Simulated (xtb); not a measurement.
# Be3O3 ((BeO)3 ring): GFN2-xTB

What is the electronic atomisation energy of Be3O3 ((BeO)3 ring) at GFN2-xTB? 

The calculation is run with xtb 6.7.1.

3 further runs of the same task are left out: 3 set aside as unsound or not needed.

**1. The structure to begin with**

The species is Be3O3 (6 atoms), meant as a singlet with charge 0. The shape comes from GFN2-xTB, which is rough for such elements, and wasn't checked as a minimum.

Bond lengths: Be1–O2 1.427 Å, O2–Be3 1.427 Å, Be3–O4 1.427 Å, O4–Be5 1.427 Å, Be1–O6 1.427 Å, Be5–O6 1.427 Å. Angles: Be1–O2–Be3 105.8°, O2–Be1–O6 134.2°, O2–Be3–O4 134.2°, Be3–O4–Be5 105.7°, O4–Be5–O6 134.3°, Be1–O6–Be5 105.7°.

**2. Energy and forces at GFN2-xTB**

The input, in.coord:

```
$coord angs
    -1.3015800    -0.1623200     0.0798000  Be
    -0.6364300    -1.2815700    -0.5046700  O
     0.7509500    -0.9476600    -0.5165100  Be
     1.5038300     0.1880800    -0.0927600  O
     0.5505800     1.1088900     0.4368100  Be
    -0.8673400     1.0945800     0.5973200  O
$end
```

Started as:

```
$ xtb in.coord --gfn 2 --grad --chrg 0 | tee xtb.out
```

The log of the run:

```text
* xtb version 6.7.1
[...]
          :  # basis functions                  24          :
[...]
          :  # electrons                        24          :
[...]
          :  Hamiltonian                  GFN2-xTB          :
[...]
          :  net charge                          0          :
          :  unpaired electrons                  0          :
[...]
   *** convergence criteria satisfied after 25 iterations ***
[...]
         ::                     SUMMARY                     ::
         :::::::::::::::::::::::::::::::::::::::::::::::::::::
         :: total energy             -14.461631420528 Eh    ::
         :: gradient norm              0.000325902243 Eh/a0 ::
         :: HOMO-LUMO gap              4.315671366297 eV    ::
         ::.................................................::
         :: SCC energy               -14.562487176980 Eh    ::
         :: -> isotropic ES           -0.023683435370 Eh    ::
         :: -> anisotropic ES         -0.001021520305 Eh    ::
         :: -> anisotropic XC         -0.006368662062 Eh    ::
         :: -> dispersion             -0.002505102236 Eh    ::
         :: repulsion energy           0.100855756452 Eh    ::
         :: add. restraining           0.000000000000 Eh    ::
         :: total charge              -0.000000000000 e     ::
         :::::::::::::::::::::::::::::::::::::::::::::::::::::
[...]
        12        2.0000           -0.4213744             -11.4662 (HOMO)
        13                         -0.2627763              -7.1505 (LUMO)
[...]
     #   Z          covCN         q      C6AA      α(0)
     1   4 Be       3.101     0.669    12.234     8.075
     2   8 O        1.461    -0.669    27.077     7.014
     3   4 Be       3.100     0.669    12.234     8.075
     4   8 O        1.461    -0.669    27.071     7.013
     5   4 Be       3.102     0.669    12.234     8.075
     6   8 O        1.461    -0.668    27.068     7.012
[...]
     #   Z sym  total        # sym  WBO       # sym  WBO       # sym  WBO
 ---------------------------------------------------------------------------
     1   4 Be   2.205 --     2 O    1.051     6 O    1.051
     2   8 O    2.128 --     1 Be   1.051     3 Be   1.051
     3   4 Be   2.205 --     4 O    1.051     2 O    1.051
     4   8 O    2.128 --     5 Be   1.051     3 Be   1.051
     5   4 Be   2.205 --     6 O    1.051     4 O    1.051
     6   8 O    2.128 --     5 Be   1.051     1 Be   1.051
 ---------------------------------------------------------------------------
[...]
molecular dipole:
                 x           y           z       tot (Debye)
 q only:       -0.000      -0.002       0.001
   full:       -0.000      -0.004       0.000       0.010
molecular quadrupole (traceless):
[...]
          | TOTAL ENERGY              -14.461631420528 Eh   |
          | GRADIENT NORM               0.000325902243 Eh/α |
          | HOMO-LUMO GAP               4.315671366297 eV   |
           -------------------------------------------------
[...]
```

Standard error:

```text
normal termination of xtb
```

Wall time 0.084 s (1 thread of AMD EPYC, shared host).

**3. The Be atom: the energy at GFN2-xTB**

The input, start.xyz:

```xyz
1
(BeO)3 ring
Be     0.00000     0.00000     0.00000
```

Run the same way, it converges to -0.56911 Eh (log not shown).

**4. The O atom: the energy at GFN2-xTB**

The input, .CHRG:

```
0
```

The input, .UHF:

```
2
```

The input, geom.xyz:

```xyz
1
start
O      0.00000000     0.00000000     0.00000000
```

Started as:

```
$ xtb geom.xyz --sp | tee run.log
```

The log of the run, cut to the lines that bear on the results:

```text
* xtb version 6.7.1
[...]
          :  # basis functions                   4          :
[...]
          :  # electrons                         6          :
[...]
          :  Hamiltonian                  GFN2-xTB          :
[...]
          :  net charge                          0          :
          :  unpaired electrons                  2          :
[...]
   *** convergence criteria satisfied after 3 iterations ***
[...]
         ::                     SUMMARY                     ::
         :::::::::::::::::::::::::::::::::::::::::::::::::::::
         :: total energy              -3.767606950376 Eh    ::
         :: gradient norm              0.000000000000 Eh/a0 ::
         :: HOMO-LUMO gap              0.000000000000 eV    ::
         ::.................................................::
         :: SCC energy                -3.767606950376 Eh    ::
         :: -> isotropic ES            0.000000000000 Eh    ::
         :: -> anisotropic ES          0.000000000000 Eh    ::
         :: -> anisotropic XC          0.000000000000 Eh    ::
         :: -> dispersion              0.000000000000 Eh    ::
         :: repulsion energy           0.000000000000 Eh    ::
         :: add. restraining           0.000000000000 Eh    ::
         :: total charge              -0.000000000000 e     ::
         :::::::::::::::::::::::::::::::::::::::::::::::::::::
[...]
         4        1.3333           -0.5697291             -15.5031 (HOMO)
      -------------------------------------------------------------
[...]
molecular dipole:
                 x           y           z       tot (Debye)
 q only:        0.000       0.000       0.000
   full:        0.000       0.000       0.000       0.000
molecular quadrupole (traceless):
[...]
          | TOTAL ENERGY               -3.767606950376 Eh   |
          | GRADIENT NORM               0.000000000000 Eh/α |
          | HOMO-LUMO GAP              15.503117000000 eV   |
           -------------------------------------------------
[...]
```

Standard error:

```text
normal termination of xtb
```

Run time: 0.078 s. Hardware: 1 thread of AMD EPYC, shared host.

**5. Results**

Level: GFN2-xTB.

| quantity | value |
| --- | --- |
| molecule: total energy | -14.46163 Eh |
| molecule: dipole moment | 0.01 D |
| molecule: HOMO energy | -11.47 eV |
| molecule: LUMO energy | -7.15 eV |
| molecule: HOMO–LUMO gap | 4.32 eV |
| molecule: dispersion energy | -6.58 kJ/mol |
| molecule: largest force on an atom | 0.009 eV/Å |
| molecule: mean polarisability (D4 model) | 45.3 bohr³ |
| Be atom: total energy | -0.56911 Eh |
| Be atom: dipole moment | 0.00 D |
| Be atom: HOMO energy | -7.74 eV |
| Be atom: LUMO energy | -3.13 eV |
| Be atom: HOMO–LUMO gap | 4.61 eV |
| Be atom: mean polarisability (D4 model) | 42.8 bohr³ |
| O atom: total energy | -3.76761 Eh |
| O atom: dipole moment | 0.00 D |
| O atom: HOMO energy (partly filled) | -15.50 eV |
| O atom: mean polarisability (D4 model) | 5.2 bohr³ |
| electronic atomisation energy | 39.497 eV |

**Reading.** The method runs without spin polarisation, so open shells lack the exchange term that lowers high spin: such energies come out too high. Taking the molecule apart into free atoms costs 39.50 eV (911 kcal/mol), before zero-point energy and without spin-orbit coupling. Tight-binding and semi-empirical models aren't fitted to free atoms, so this value can be far from the true one.
